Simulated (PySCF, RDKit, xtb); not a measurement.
# CH4GaSi+: from the formula to a structure, part 3 of 4

Only the formula CH4GaSi+ is given (charge +1). Aim: find the structure of lowest free energy at 200 K, then its properties.

xtb, the unnamed code and PySCF; isolated molecules. Earlier steps stand in the parts before.

**7. Harmonic analysis of the finalists**

In this search the thermal terms come from GFN2-xTB at its own nearest minimum. The first, c873:

start.xyz

```xyz
7
c873
C      0.173067     1.105589    -0.458238
Ga    -1.438903     1.982411     0.960835
Si     0.198976    -0.597653    -0.860026
H      0.876529    -1.576563     0.019220
H     -0.099720     1.796966    -1.272233
H     -0.627810    -1.131594    -1.965354
H      0.997565     1.471812     0.175100
```

Launch:

```sh
$ xtb start.xyz --gfn 2 --ohess tight --chrg 1
```

The log of the run, cut to the lines that bear on the results:

```text
[...]
         ::                     SUMMARY                     ::
         :::::::::::::::::::::::::::::::::::::::::::::::::::::
         :: total energy              -6.684803618090 Eh    ::
         :: gradient norm              0.000136343635 Eh/a0 ::
         :: HOMO-LUMO gap              2.769652825621 eV    ::
         ::.................................................::
         :: SCC energy                -6.758466066076 Eh    ::
         :: -> isotropic ES            0.101022323257 Eh    ::
         :: -> anisotropic ES         -0.010646128522 Eh    ::
         :: -> anisotropic XC         -0.005783070417 Eh    ::
         :: -> dispersion             -0.003839183596 Eh    ::
         :: repulsion energy           0.073662447987 Eh    ::
         :: add. restraining           0.000000000000 Eh    ::
         :: total charge               1.000000000000 e     ::
         :::::::::::::::::::::::::::::::::::::::::::::::::::::
[...]
          | TOTAL ENERGY               -6.684803618089 Eh   |
          | TOTAL ENTHALPY             -6.639119187481 Eh   |
          | TOTAL FREE ENERGY          -6.675717697526 Eh   |
          | GRADIENT NORM               0.000136305974 Eh/α |
[...]
```

**8. Zero-point energy and free-energy terms**

As xtb prints them, at 298.15 K, with its own treatment of low modes (the shares below are weighted at 200 K all the same):

| label | SMILES | spin | lowest mode (cm⁻¹) | zero-point (kcal/mol) | G − E (kcal/mol) |
| --- | --- | --- | --- | --- | --- |
| c873 | [SiH2+][CH2][Ga] | singlet | 100 | 24.5 | 5.7 |
| c886a | [CH3][SiH].[Ga] ‡ | singlet | 75 | 26.9 | 7.7 |

‡ marks the bonded skeleton alone, with all bonds drawn single: no Lewis structure was assigned that passes a check against the bond lengths.

**9. Energies at the top level**

Each finalist gets a single point at CCSD(T)/def2-SVP + MP2/def2-TZVPP - MP2/def2-SVP.

c873, CCSD(T)/def2-SVP:

geometry.xyz

```xyz
7

C      0.173067     1.105589    -0.458238
Ga    -1.438903     1.982411     0.960835
Si     0.198976    -0.597653    -0.860026
H      0.876529    -1.576563     0.019220
H     -0.099720     1.796966    -1.272233
H     -0.627810    -1.131594    -1.965354
H      0.997565     1.471812     0.175100
```

calc.py

```python
from pyscf import gto, cc

molecule = gto.M(
    atom='geometry.xyz',
    spin=0,
    basis='def2-svp',
    charge=1,
    max_memory=3720,
    verbose=3,
)

calc0 = molecule.RHF()
calc0.conv_tol = 1e-09
calc0.max_cycle = 100
calc0.kernel()
if not calc0.converged:
    calc0 = calc0.newton().run(calc0.mo_coeff, calc0.mo_occ)

mycc = cc.CCSD(calc0, frozen=15)
mycc.kernel()
e_t = mycc.ccsd_t()
etot = mycc.e_tot + e_t
print(f'total energy: {etot:.8f} hartree')
```

Launch:

```sh
$ OMP_NUM_THREADS=2 python calc.py
```

The log of the run:

```text
converged SCF energy = -2251.74460507464
E(CCSD) = -2252.187633769654  E_corr = -0.4430286950115224
CCSD(T) correction = -0.0161201204206114
total energy: -2252.20375389 hartree
```

Wall time 10 s (2 threads of Arm Neoverse V2, shared host); peak memory 0.33 GiB.

**10. c873 at MP2/def2-TZVPP**

calc.py

```python
# [SiH2+][CH2][Ga]
from pyscf import gto, mp

molecule = gto.Mole()
molecule.atom = '''
C      0.173067     1.105589    -0.458238
Ga    -1.438903     1.982411     0.960835
Si     0.198976    -0.597653    -0.860026
H      0.876529    -1.576563     0.019220
H     -0.099720     1.796966    -1.272233
H     -0.627810    -1.131594    -1.965354
H      0.997565     1.471812     0.175100
'''
molecule.max_memory = 3720
molecule.charge = 1
molecule.basis = 'def2-tzvpp'
molecule.verbose = 3
molecule.spin = 0
molecule.build()

mf = molecule.RHF()
mf.max_cycle = 100
mf.conv_tol = 1e-09
mf.kernel()
if not mf.converged:
    mf = mf.newton().run(mf.mo_coeff, mf.mo_occ)

pt = mp.MP2(mf, frozen=15).run()
etot = pt.e_tot
print('E(%s) = %.9f' % ('MP2', etot))
```

Launch:

```sh
$ OMP_NUM_THREADS=2 python calc.py
```

The log of the run:

```text
converged SCF energy = -2252.14108946431
E(RMP2) = -2252.61437121473  E_corr = -0.473281750425557
E(SCS-RMP2) = -2252.61054101054  E_corr = -0.469451546230749
E(MP2) = -2252.614371215
```

Run time: 8.1 s. Hardware: 2 threads of Arm Neoverse V2, shared host; peak memory 1.3 GiB.

**11. c886a at CCSD(T)/def2-SVP**

run.py

```python
# CH4GaSi
from pyscf import gto, scf, cc

mol = gto.M(
    atom=[
    ('C', (-1.240822, -0.315334, 0.897163)),
    ('Ga', (-0.248861, -2.193586, 4.716917)),
    ('Si', (-0.114509, -0.462197, 2.359924)),
    ('H', (-1.579274, 0.735132, 0.811266)),
    ('H', (-0.651324, -0.504684, -0.020896)),
    ('H', (-2.111656, -0.983550, 0.919088)),
    ('H', (0.981910, 0.542170, 2.115816)),
],
    basis='def2-svp',
    spin=0,
    max_memory=3720,
    charge=1,
    verbose=3,
)

calc0 = scf.RHF(mol)
calc0.conv_tol = 1e-09
calc0.max_cycle = 100
calc0.kernel()
if not calc0.converged:
    calc0 = calc0.newton().run(calc0.mo_coeff, calc0.mo_occ)

mycc = cc.CCSD(calc0, frozen=15)
mycc.kernel()
e_t = mycc.ccsd_t()
etot = mycc.e_tot + e_t
print('E(%s) = %.9f' % ('CCSD(T)', etot))
```

Launch:

```sh
$ OMP_NUM_THREADS=2 python run.py
```

The log of the run:

```text
converged SCF energy = -2251.75017200979
E(CCSD) = -2252.187065252298  E_corr = -0.4368932425066991
CCSD(T) correction = -0.0137942489490521
E(CCSD(T)) = -2252.200859501
```

Wall time 9.9 s (2 threads of Arm Neoverse V2, shared host); peak memory 0.32 GiB.

**12. Putting it together**

Energies in kcal/mol from c873; G adds the thermal terms to the CCSD(T)/def2-SVP + MP2/def2-TZVPP - MP2/def2-SVP energy.

| label | SMILES | spin | PBE0-D3(BJ)/def2-SVP | HF/def2-SVP | MP2/def2-SVP | CCSD(T)/def2-SVP + MP2/def2-TZVPP - MP2/def2-SVP | G | share at equilibrium | T1 |
| --- | --- | --- | --- | --- | --- | --- | --- | --- | --- |
| c873 | [SiH2+][CH2][Ga] | singlet | 0.0 | 0.0 | 0.0 | 0.0 | 0.0 | 100.0 % | 0.016 |
| c886a | [CH3][SiH].[Ga] ‡ | singlet | 0.8 | -3.5 | 4.1 | 3.2 | 5.2 | < 0.1 % | 0.011 |

‡ marks the bonded skeleton alone, with all bonds drawn single: no Lewis structure was assigned that passes a check against the bond lengths.

Lowest found: c873, `[SiH2+][CH2][Ga]`, a singlet. Bond lengths: C1–Ga2 2.320 Å, C1–Si3 1.750 Å, Si3–H4 1.480 Å, C1–H5 1.102 Å, Si3–H6 1.480 Å, C1–H7 1.102 Å. Angles: Ga2–C1–Si3 121.2°, Ga2–C1–H5 92.4°, Ga2–C1–H7 92.4°, Si3–C1–H5 116.4°, Si3–C1–H7 116.4°, C1–Si3–H4 120.9°, C1–Si3–H6 120.9°, H5–C1–H7 113.6°, H4–Si3–H6 117.4°.

```xyz
7

C     0.1731    1.1056   -0.4582
Ga   -1.4389    1.9824    0.9608
Si    0.1990   -0.5977   -0.8600
H     0.8765   -1.5766    0.0192
H    -0.0997    1.7970   -1.2722
H    -0.6278   -1.1316   -1.9654
H     0.9976    1.4718    0.1751
```

**13. Density, orbitals and dipole (PBE0/def2-TZVPD)**

run.py

```python
# [SiH2+][CH2][Ga]
import pyscf.grad
from pyscf import gto, dft

molecule = gto.Mole()
molecule.atom = [
    ('C', (0.173067, 1.105589, -0.458238)),
    ('Ga', (-1.438903, 1.982411, 0.960835)),
    ('Si', (0.198976, -0.597653, -0.860026)),
    ('H', (0.876529, -1.576563, 0.019220)),
    ('H', (-0.099720, 1.796966, -1.272233)),
    ('H', (-0.627810, -1.131594, -1.965354)),
    ('H', (0.997565, 1.471812, 0.175100)),
]
molecule.basis = 'def2-tzvpd'
molecule.max_memory = 3720
molecule.charge = 1
molecule.verbose = 3
molecule.build()

mf = dft.RKS(molecule)
mf.xc = 'pbe0'
mf = mf.density_fit(auxbasis='def2-universal-jkfit')
mf.grids.level = 3
mf.conv_tol = 1e-09
mf.max_cycle = 100
mf.kernel()
if not mf.converged:
    mf = mf.newton().run(mf.mo_coeff, mf.mo_occ)

e_tot = mf.e_tot
print('E(%s) = %.9f' % ('PBE0', e_tot))
grad = mf.Gradients().kernel()
mf.analyze()
```

Launch:

```sh
$ OMP_NUM_THREADS=2 python run.py
```

The log of the run:

```text
converged SCF energy = -2254.16617501793
E(PBE0) = -2254.166175018
--------------- DFRKS gradients ---------------
         x                y                z
0 C    -0.0034260148    -0.0002339061     0.0025327736
1 Ga    -0.0002545042     0.0004392456     0.0003090670
2 Si     0.0006877130    -0.0032600679    -0.0012521503
3 H     0.0010997394    -0.0015831228     0.0014055630
4 H    -0.0013629011     0.0036411637    -0.0045203651
5 H    -0.0013194869    -0.0008710401    -0.0017869227
6 H     0.0045879328     0.0018696445     0.0033214676
----------------------------------------------
**** MO energy ****
MO #1   energy= -373.110231126464  occ= 2
MO #2   energy= -66.4607895675447  occ= 2
MO #3   energy= -46.2533987628902  occ= 2
MO #4   energy= -40.9661839127502  occ= 2
MO #5   energy= -40.9661743044989  occ= 2
MO #6   energy= -40.9647724525587  occ= 2
MO #7   energy= -10.4123470790875  occ= 2
MO #8   energy= -5.76294057667113  occ= 2
MO #9   energy= -5.5422459516063   occ= 2
MO #10  energy= -4.02970366870017  occ= 2
MO #11  energy= -4.02969483719913  occ= 2
MO #12  energy= -4.0249301515933   occ= 2
MO #13  energy= -3.88064333658173  occ= 2
MO #14  energy= -3.87322977862836  occ= 2
MO #15  energy= -3.87247432913038  occ= 2
MO #16  energy= -1.05623216399325  occ= 2
MO #17  energy= -1.05622337692425  occ= 2
MO #18  energy= -1.05269663047774  occ= 2
MO #19  energy= -1.05224900998513  occ= 2
MO #20  energy= -1.05192981882178  occ= 2
MO #21  energy= -0.89919774981497  occ= 2
MO #22  energy= -0.716132359761758 occ= 2
MO #23  energy= -0.629077461315457 occ= 2
MO #24  energy= -0.569346570549594 occ= 2
MO #25  energy= -0.55706298971056  occ= 2
MO #26  energy= -0.55173626416743  occ= 2
MO #27  energy= -0.431655527373763 occ= 2
MO #28  energy= -0.265484175557873 occ= 0
MO #29  energy= -0.233215531997233 occ= 0
MO #30  energy= -0.230568186955999 occ= 0
MO #31  energy= -0.161370530620885 occ= 0
MO #32  energy= -0.14277943617716  occ= 0
MO #33  energy= -0.115208056785839 occ= 0
MO #34  energy= -0.109854118521393 occ= 0
MO #35  energy= -0.100259694727992 occ= 0
MO #36  energy= -0.0758843041233809 occ= 0
MO #37  energy= -0.0751195781312394 occ= 0
MO #38  energy= -0.0642833234715361 occ= 0
MO #39  energy= -0.0613500780875956 occ= 0
MO #40  energy= -0.0523959921964269 occ= 0
MO #41  energy= -0.0404100377204139 occ= 0
MO #42  energy= -0.0263772087704893 occ= 0
MO #43  energy= -0.0224351005026928 occ= 0
MO #44  energy= -0.0182283631392712 occ= 0
MO #45  energy= -0.00308812383917514 occ= 0
MO #46  energy= -0.000817855506521109 occ= 0
MO #47  energy= 0.00308172263975941 occ= 0
MO #48  energy= 0.0302991579847776 occ= 0
MO #49  energy= 0.0432149418149821 occ= 0
MO #50  energy= 0.0619812275402313 occ= 0
MO #51  energy= 0.071831345835745  occ= 0
MO #52  energy= 0.075120038201186  occ= 0
MO #53  energy= 0.0804482602396376 occ= 0
MO #54  energy= 0.0977361627715633 occ= 0
MO #55  energy= 0.100045572680496  occ= 0
MO #56  energy= 0.105038591321168  occ= 0
MO #57  energy= 0.118541053161108  occ= 0
MO #58  energy= 0.122487822714696  occ= 0
MO #59  energy= 0.131304371658316  occ= 0
MO #60  energy= 0.142239180247203  occ= 0
MO #61  energy= 0.144443547412819  occ= 0
MO #62  energy= 0.145599121375184  occ= 0
MO #63  energy= 0.151165211598588  occ= 0
MO #64  energy= 0.155918452443076  occ= 0
MO #65  energy= 0.163678079257872  occ= 0
MO #66  energy= 0.168747423402743  occ= 0
MO #67  energy= 0.190055859239664  occ= 0
MO #68  energy= 0.205406775162856  occ= 0
MO #69  energy= 0.21696269269997   occ= 0
MO #70  energy= 0.225627213290478  occ= 0
MO #71  energy= 0.228481241434272  occ= 0
MO #72  energy= 0.23853128577121   occ= 0
MO #73  energy= 0.257858221832581  occ= 0
MO #74  energy= 0.274983314887748  occ= 0
MO #75  energy= 0.275032849269939  occ= 0
MO #76  energy= 0.307199863510804  occ= 0
MO #77  energy= 0.319096032138672  occ= 0
MO #78  energy= 0.332483963757107  occ= 0
MO #79  energy= 0.342295455503971  occ= 0
MO #80  energy= 0.343633302563722  occ= 0
MO #81  energy= 0.365897193240439  occ= 0
MO #82  energy= 0.392631788095652  occ= 0
MO #83  energy= 0.425296492795733  occ= 0
MO #84  energy= 0.427346432848112  occ= 0
MO #85  energy= 0.438464540878418  occ= 0
MO #86  energy= 0.453766112005552  occ= 0
MO #87  energy= 0.460659039136296  occ= 0
MO #88  energy= 0.525704917200109  occ= 0
MO #89  energy= 0.535656958922892  occ= 0
MO #90  energy= 0.569952566245468  occ= 0
MO #91  energy= 0.589313142585404  occ= 0
MO #92  energy= 0.591735615121241  occ= 0
MO #93  energy= 0.672293886271952  occ= 0
MO #94  energy= 0.675688506373242  occ= 0
MO #95  energy= 0.725956888474378  occ= 0
MO #96  energy= 0.726519686249045  occ= 0
MO #97  energy= 0.738159185666943  occ= 0
MO #98  energy= 0.766652034967827  occ= 0
MO #99  energy= 0.773738544581752  occ= 0
MO #100 energy= 0.777384175252229  occ= 0
MO #101 energy= 0.791314371017358  occ= 0
MO #102 energy= 0.825610726012364  occ= 0
MO #103 energy= 0.84596239994603   occ= 0
MO #104 energy= 0.857446505083109  occ= 0
MO #105 energy= 0.860696822243717  occ= 0
MO #106 energy= 0.864426183439864  occ= 0
MO #107 energy= 0.890517136006789  occ= 0
MO #108 energy= 0.934956845681373  occ= 0
MO #109 energy= 0.965198081605148  occ= 0
MO #110 energy= 0.988928632739416  occ= 0
MO #111 energy= 1.0101163126276    occ= 0
MO #112 energy= 1.03219165884409   occ= 0
MO #113 energy= 1.04148036892799   occ= 0
MO #114 energy= 1.05537382580567   occ= 0
MO #115 energy= 1.09898591516868   occ= 0
MO #116 energy= 1.12758816060069   occ= 0
MO #117 energy= 1.14199302973296   occ= 0
MO #118 energy= 1.18304712636387   occ= 0
MO #119 energy= 1.2002748698878    occ= 0
MO #120 energy= 1.25611761783977   occ= 0
MO #121 energy= 1.31256076411703   occ= 0
MO #122 energy= 1.36359248361356   occ= 0
MO #123 energy= 1.44527240915833   occ= 0
MO #124 energy= 1.55185996300866   occ= 0
MO #125 energy= 1.60734833272523   occ= 0
MO #126 energy= 1.64629620975604   occ= 0
MO #127 energy= 1.70173991531317   occ= 0
MO #128 energy= 1.71857869790539   occ= 0
MO #129 energy= 1.74383246561265   occ= 0
MO #130 energy= 1.75003599234936   occ= 0
MO #131 energy= 1.80902016872725   occ= 0
MO #132 energy= 1.86632628776562   occ= 0
MO #133 energy= 1.93097523514463   occ= 0
MO #134 energy= 2.03298363117156   occ= 0
MO #135 energy= 2.1400835944912    occ= 0
MO #136 energy= 2.14777239386507   occ= 0
MO #137 energy= 2.15159283319442   occ= 0
MO #138 energy= 2.19075348416296   occ= 0
MO #139 energy= 2.21154036478945   occ= 0
MO #140 energy= 2.22348063846525   occ= 0
MO #141 energy= 2.24338290070613   occ= 0
MO #142 energy= 2.30033626379213   occ= 0
MO #143 energy= 2.3569962083151    occ= 0
MO #144 energy= 2.39265310640302   occ= 0
MO #145 energy= 2.43235651238665   occ= 0
MO #146 energy= 2.53698424406216   occ= 0
MO #147 energy= 2.63194379897827   occ= 0
MO #148 energy= 2.6895612756007    occ= 0
MO #149 energy= 2.83456677938936   occ= 0
MO #150 energy= 2.89628755822454   occ= 0
MO #151 energy= 3.04202421805611   occ= 0
MO #152 energy= 3.05983433298104   occ= 0
MO #153 energy= 3.06125930070207   occ= 0
MO #154 energy= 3.07840699570106   occ= 0
MO #155 energy= 3.14415944806258   occ= 0
MO #156 energy= 3.21889809667107   occ= 0
MO #157 energy= 3.24276634537326   occ= 0
MO #158 energy= 3.29178938284304   occ= 0
MO #159 energy= 3.36419294957065   occ= 0
MO #160 energy= 3.41893966896652   occ= 0
MO #161 energy= 3.5121024294306    occ= 0
MO #162 energy= 3.63873437915799   occ= 0
MO #163 energy= 4.09075107434683   occ= 0
MO #164 energy= 4.33458912845854   occ= 0
MO #165 energy= 4.54669124891734   occ= 0
MO #166 energy= 6.02883731592669   occ= 0
MO #167 energy= 6.18817845757159   occ= 0
MO #168 energy= 6.4776900278688    occ= 0
MO #169 energy= 10.9507723617294   occ= 0
MO #170 energy= 22.166697340842    occ= 0
 ** Mulliken atomic charges  **
charge of    0C =     -0.65685
charge of    1Ga =      0.60158
charge of    2Si =      0.73510
charge of    3H =     -0.02077
charge of    4H =      0.18085
charge of    5H =     -0.02076
charge of    6H =      0.18084

WARN: System has nonzero charge 1; the dipole moment is origin-dependent.
Location of origin: [0. 0. 0.]

Dipole moment(X, Y, Z, Debye): -2.66574,  3.67779,  0.08451
```

Wall time 17 s (2 threads of Arm Neoverse V2, shared host); peak memory 1.5 GiB.

(Part 3 of 4 ends here.)
